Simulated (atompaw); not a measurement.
# W: generating and testing a PAW (atompaw) potential

Task: generate the file, and judge it by its logarithmic derivatives, its ghosts and its cutoff.

Method: atompaw 4.2.0.5, LDA (PW92), scalar-relativistic.

## 1. Starting point

Typed settings, in words:

```json
{"element": "tungsten (W, Z = 74)", "type": "PAW", "frozen core": "[Xe] 4f14", "valence charge": "6", "reference configuration": "5d4 6s2 6p0", "partial waves": "6s (bound): rc 3.00 bohr; 6s channel at -0.05 Ry: rc 2.80 bohr; 6p (bound, empty): rc 3.00 bohr; 6p channel at 1.5 Ry: rc 3.00 bohr; 5d (bound): rc 3.00 bohr; 5d channel at 1.35 Ry: rc 2.40 bohr", "local potential": "troulliermartins scheme with l = 3 at 0 Ry, radius 2.45 bohr", "core correction": "smooth core density matched at 2.50 bohr", "augmentation charge": "besselshape compensation charge, radius 2.70 bohr; PAW radius 3.00 bohr; waves and projectors: custom rrkj gramschmidtortho"}
```

The nodes and maxima of the atom's own shells, from an earlier all-electron run, set the scale for the radii.

All-electron outer shells of the reference configuration (LDA (PW92), scalar-relativistic, ld1.x):

```json
{"shell": "5p", "level (eV)": "-43.39", "outermost node (bohr)": "0.57", "outermost maximum (bohr)": "1.09"}
{"shell": "4f", "level (eV)": "-33.46", "outermost node (bohr)": "–", "outermost maximum (bohr)": "0.43"}
{"shell": "6s", "level (eV)": "-5.90", "outermost node (bohr)": "1.28", "outermost maximum (bohr)": "2.64"}
{"shell": "5d", "level (eV)": "-4.68", "outermost node (bohr)": "0.63", "outermost maximum (bohr)": "1.50"}
{"shell": "6p", "level (eV)": "-1.46", "outermost node (bohr)": "1.54", "outermost maximum (bohr)": "3.75"}
```

## 2. The generation run

W.input

```
W 74
LDA-PW scalarrelativistic loggrid 2001 logderivrange -2 5 176
6 6 5 4 0 0
6 1 0
5 2 4
0 0 0
c
c
c
c
c
v
c
c
c
c
v
c
c
v
c
2
3.00 2.70 2.45 2.50
y
-0.05
n
y
1.5
n
y
1.35
n
custom rrkj gramschmidtortho besselshape
3 0 troulliermartins
3.00
2.80
3.00
3.00
3.00
2.40
PWSCFOUT
UPFDX 0.0125d0 UPFXMIN -7.d0 UPFZMESH 74.d0
END
```

Run with:

```console
$ atompaw < W.input > W.log
```

Output in the file W (summary file):

```text
 Completed calculations for W (AE)

 Exchange-correlation type: LDA, Perdew-Wang correlation

 Radial integration grid is logarithmic 
 r0 =   9.2376146E-05 h =   6.8358348E-03   n =      2001 rmax =   8.0000000E+01

 Scalar relativistic calculation

 AEatom converged in  40 iterations
   nz     =  74.00
   delta  =       4.535762073142E-16

 All Electron Orbital energies:         
  n  l      occupancy      energy
  1  0      2.0000000E+00 -5.1037251E+03
  2  0      2.0000000E+00 -8.8097862E+02
  3  0      2.0000000E+00 -2.0285794E+02
  4  0      2.0000000E+00 -4.1799145E+01
  5  0      2.0000000E+00 -5.8283020E+00
  6  0      2.0000000E+00 -4.3387333E-01
  2  1      6.0000000E+00 -7.7072350E+02
  3  1      6.0000000E+00 -1.7021398E+02
  4  1      6.0000000E+00 -3.1087084E+01
  5  1      6.0000000E+00 -3.1888036E+00
  6  1      0.0000000E+00 -1.0752472E-01
  3  2      1.0000000E+01 -1.3260993E+02
  4  2      1.0000000E+01 -1.7511333E+01
  5  2      4.0000000E+00 -3.4391848E-01
  4  3      1.4000000E+01 -2.4593663E+00

 Total energy
   Total                    :   -32266.19224731190116

 ---
 Completed calculations for W (SC)

 Exchange-correlation type: LDA, Perdew-Wang correlation

 Radial integration grid is logarithmic 
 r0 =   9.2376146E-05 h =   6.8358348E-03   n =      2001 rmax =   8.0000000E+01

 Scalar relativistic calculation

 SCatom converged in   3 iterations
   nz     =  74.00
   delta  =       5.871808392373E-17

 Valence Electron Orbital energies:         
  n  l      occupancy      energy
   6  0      2.0000000E+00 -4.3387333E-01
   6  1      0.0000000E+00 -1.0752472E-01
   5  2      4.0000000E+00 -3.4391848E-01

 Total energy
   Total                    :   -32266.19224731369832
   Valence                  :     -635.52917637266921

 PAW parameters: 
       lmax =            2
         rc =    3.0065594024247702     
        irc =         1521
   rc_shape =    2.7135440008392733     
    rc_vloc =    2.4658841482871070     
    rc_core =    2.5169772782546964     
   Vloc: Norm-conserving Troullier-Martins with l= 3;e=   0.0000E+00
   Projector type: RRKJ pseudization + Gram-Schmidt ortho.
   Bessel compensation charge shape zeroed at   2.7135E+00

 Number of basis functions     6
 No.   n  nodes  l      Energy         Cp coeff         Occ
  1    6    5    0   -0.4338733E+00  0.1000000E+01  0.2000000E+01
  2  999    6    0   -0.5000000E-01  0.2574155E-02  0.0000000E+00
  3    6    4    1   -0.1075247E+00  0.1000000E+01  0.0000000E+00
  4  999    5    1    0.1500000E+01  0.5626978E-01  0.0000000E+00
  5    5    2    2   -0.3439185E+00  0.1000000E+01  0.4000000E+01
  6  999    3    2    0.1350000E+01 -0.2125823E+01  0.0000000E+00

 Eigenvalues of overlap operator (in the basis of projectors):
    1        8.25581401E-02
    2        1.51882353E-01
    3        7.68030426E-01
    4        3.26965034E+00
    5        9.12558774E+00
    6        6.12736011E+01

 Orbital leakage outside PAW augmentation regions
   orb  is_core?  %out_of_sphere
   1 0    T           0.00
   2 0    T           0.00
   3 0    T           0.00
   4 0    T           0.00
   5 0    T           0.02
   6 0    F          49.80
   2 1    T           0.00
   3 1    T           0.00
   4 1    T           0.00
   5 1    T           0.23
   6 1    F          83.25
   3 2    T           0.00
   4 2    T           0.00
   5 2    F          14.77
   4 3    T           0.01

 Summary of PAW energies
   Total valence energy     :   -635.52856121303887
   Smooth energy            :      6.24917789500185
   One center               :   -641.77773910804069
   Smooth kinetic           :      5.44791901276701
   Vloc energy              :     -1.65218647245235
   Smooth exch-corr         :     -3.63544197987155
   One-center xc            :   -622.92602872451266
```

Run time: 24 s. Hardware: 1 thread of Intel Xeon Platinum 8175M at 2.50GHz, shared host.

Partial waves on a coarse radial grid (AE all-electron, PS pseudo):

| r (bohr) | 5d AE | 5d PS | 6s AE | 6s PS |
| --- | --- | --- | --- | --- |
| 0.115 | 0.2161 | 0.0004 | -0.0893 | 0.0476 |
| 0.231 | -0.0638 | 0.0036 | 0.0146 | 0.0953 |
| 0.346 | -0.3091 | 0.0117 | 0.1876 | 0.1421 |
| 0.462 | -0.2821 | 0.0270 | 0.0903 | 0.1883 |
| 0.577 | -0.1039 | 0.0505 | -0.0968 | 0.2331 |
| 0.692 | 0.1114 | 0.0829 | -0.2395 | 0.2765 |
| 0.808 | 0.3093 | 0.1243 | -0.2996 | 0.3187 |
| 0.923 | 0.4665 | 0.1730 | -0.2848 | 0.3586 |
| 1.038 | 0.5823 | 0.2275 | -0.2180 | 0.3965 |
| 1.154 | 0.6617 | 0.2860 | -0.1203 | 0.4324 |
| 1.269 | 0.7101 | 0.3450 | -0.0102 | 0.4656 |
| 1.385 | 0.7350 | 0.4025 | 0.1019 | 0.4965 |
| 1.500 | 0.7420 | 0.4549 | 0.2068 | 0.5244 |
| 1.615 | 0.7360 | 0.5002 | 0.3013 | 0.5495 |
| 1.731 | 0.7206 | 0.5368 | 0.3839 | 0.5719 |
| 1.846 | 0.6989 | 0.5628 | 0.4527 | 0.5912 |
| 1.962 | 0.6727 | 0.5781 | 0.5094 | 0.6076 |
| 2.077 | 0.6441 | 0.5827 | 0.5537 | 0.6207 |
| 2.192 | 0.6141 | 0.5775 | 0.5872 | 0.6308 |
| 2.308 | 0.5832 | 0.5640 | 0.6114 | 0.6379 |
| 2.423 | 0.5527 | 0.5440 | 0.6270 | 0.6419 |
| 2.538 | 0.5226 | 0.5196 | 0.6354 | 0.6428 |
| 2.654 | 0.4930 | 0.4924 | 0.6376 | 0.6407 |
| 2.769 | 0.4647 | 0.4647 | 0.6347 | 0.6356 |
| 2.885 | 0.4372 | 0.4372 | 0.6273 | 0.6274 |
| 3.000 | 0.4111 | 0.4111 | 0.6165 | 0.6165 |

## 3. Does it scatter like the atom?

Taken from the files of the generation run. The phase is arctan(r·u′/u) with u = r·R, unwrapped, with energies in Ry. A pole is an energy at which the radial function vanishes at the test radius. The pseudo phase is shifted by a multiple of π to meet the all-electron one at the reference energy. Levels narrower than the energy grid can be missing from the poles. The last column is the largest difference on the grid between −1 and +1 Ry.

```tsv
channel	radius (bohr)	reference (Ry)	poles AE	poles PS	window around the reference with phases within 0.05 rad (Ry)	largest difference near zero (rad)
s	3.01	-0.43	1.00	1.01	below 3.0	0.001
p	3.01	-0.11	2.30	1.30, 2.31	below 1.3	0.003
d	3.01	-0.34	-0.01, 4.61	-0.03, 1.86	below 1.5	0.047
```

Phases (rad) along the scan:

| E (Ry) | d AE | d PS | p AE | p PS |
| --- | --- | --- | --- | --- |
| -2.00 | 1.322 | 1.301 | 1.319 | 1.312 |
| -1.52 | 1.272 | 1.248 | 1.271 | 1.267 |
| -1.04 | 1.161 | 1.130 | 1.194 | 1.192 |
| -0.56 | 0.440 | 0.393 | 1.040 | 1.039 |
| -0.08 | -1.522 | -1.533 | 0.601 | 0.601 |
| 0.40 | -1.740 | -1.760 | -0.589 | -0.592 |
| 0.88 | -1.882 | -1.898 | -1.214 | -1.216 |
| 1.36 | -2.116 | -2.116 | -1.415 | -4.555 |
| 1.84 | -2.841 | -4.632 | -1.512 | -4.653 |
| 2.32 | -4.022 | -5.556 | -1.573 | -4.713 |
| 2.80 | -4.410 | -6.439 | -1.622 | -4.761 |
| 3.28 | -4.554 | -7.110 | -1.669 | -4.806 |
| 3.76 | -4.631 | -7.398 | -1.723 | -4.857 |
| 4.24 | -4.682 | -7.539 | -1.799 | -4.932 |
| 4.72 | -4.721 | -7.621 | -1.941 | -5.076 |

## 4. Cutoff and ghost test in a Bessel basis

A separate test, outside the generator: the pseudo-atom's Hamiltonian at the reference potential is diagonalised in spherical Bessel functions j_l(qr) that vanish at 20 bohr, with q² up to the cutoff.

All-electron valence levels (Ry): 6s -0.4339, 6p -0.1075, 5d -0.3439. The lowest levels of each channel (Ry) by cutoff; the last column sums, over occupied levels, occupation times the distance from the level at 400 Ry. A positive value at high cutoff is not a bound level.

| cutoff (Ry) | s #1 | s #2 | p #1 | d #1 | f #1 | Σ f·Δε (mRy) |
| --- | --- | --- | --- | --- | --- | --- |
| 8 | -1.3403 | -0.4339 | -0.1075 | -0.3361 | 0.1109 | 31.5 |
| 10 | -3.0644 | -0.4339 | -0.1075 | -0.3427 | 0.1109 | 5.2 |
| 12 | -4.6276 | -0.4339 | -0.1075 | -0.3437 | 0.1109 | 0.8 |
| 15 | -5.5154 | -0.4339 | -0.1075 | -0.3438 | 0.1109 | 0.7 |
| 18 | -5.8695 | -0.4339 | -0.1075 | -0.3439 | 0.1109 | 0.2 |
| 400 | -5.9179 | -0.4339 | -0.1075 | -0.3439 | 0.1109 | 0.0 |

The sum stays within 10 mRy from 10 Ry and within 1 mRy from 12 Ry. The sum leaves out empty levels, which can need more. Ghost test: ghost state, bound below the all-electron valence or empty levels of the same l: s at -80.5 eV.

## 5. Summary of results

| quantity | value |
| --- | --- |
| cutoffs for 10 and 1 mRy, occupied levels | 10 Ry and 12 Ry |
| bound ghosts | s at -80.52 eV |
| largest phase difference near zero energy, channels read | 0.047 rad |
| lowest eigenvalue of the overlap (Bessel basis) | 0.049 (d) |
| share of valence orbitals outside the PAW sphere | 6s 50 %, 6p 83 %, 5d 15 % |
| UPF file | written |

In words: A bound ghost (s) makes it unfit for use: electrons can fall into a state that the atom doesn't have. Close by lies the frozen 5s level (-79.3 eV). The potential is soft on the atom: the looser tolerance needs 10 Ry. The slowest occupied level is 5d: taken alone it needs 12 Ry to come within 1 mRy, against 6 Ry or less for 6s. Near zero energy the largest phase difference among the channels read is 0.05 rad, in the d channel (at the energies tabulated). In the d channel the atom's pole at 4.61 Ry sits lower, at 1.86 Ry, in the pseudo curve. All of this concerns the isolated atom, not yet a solid.
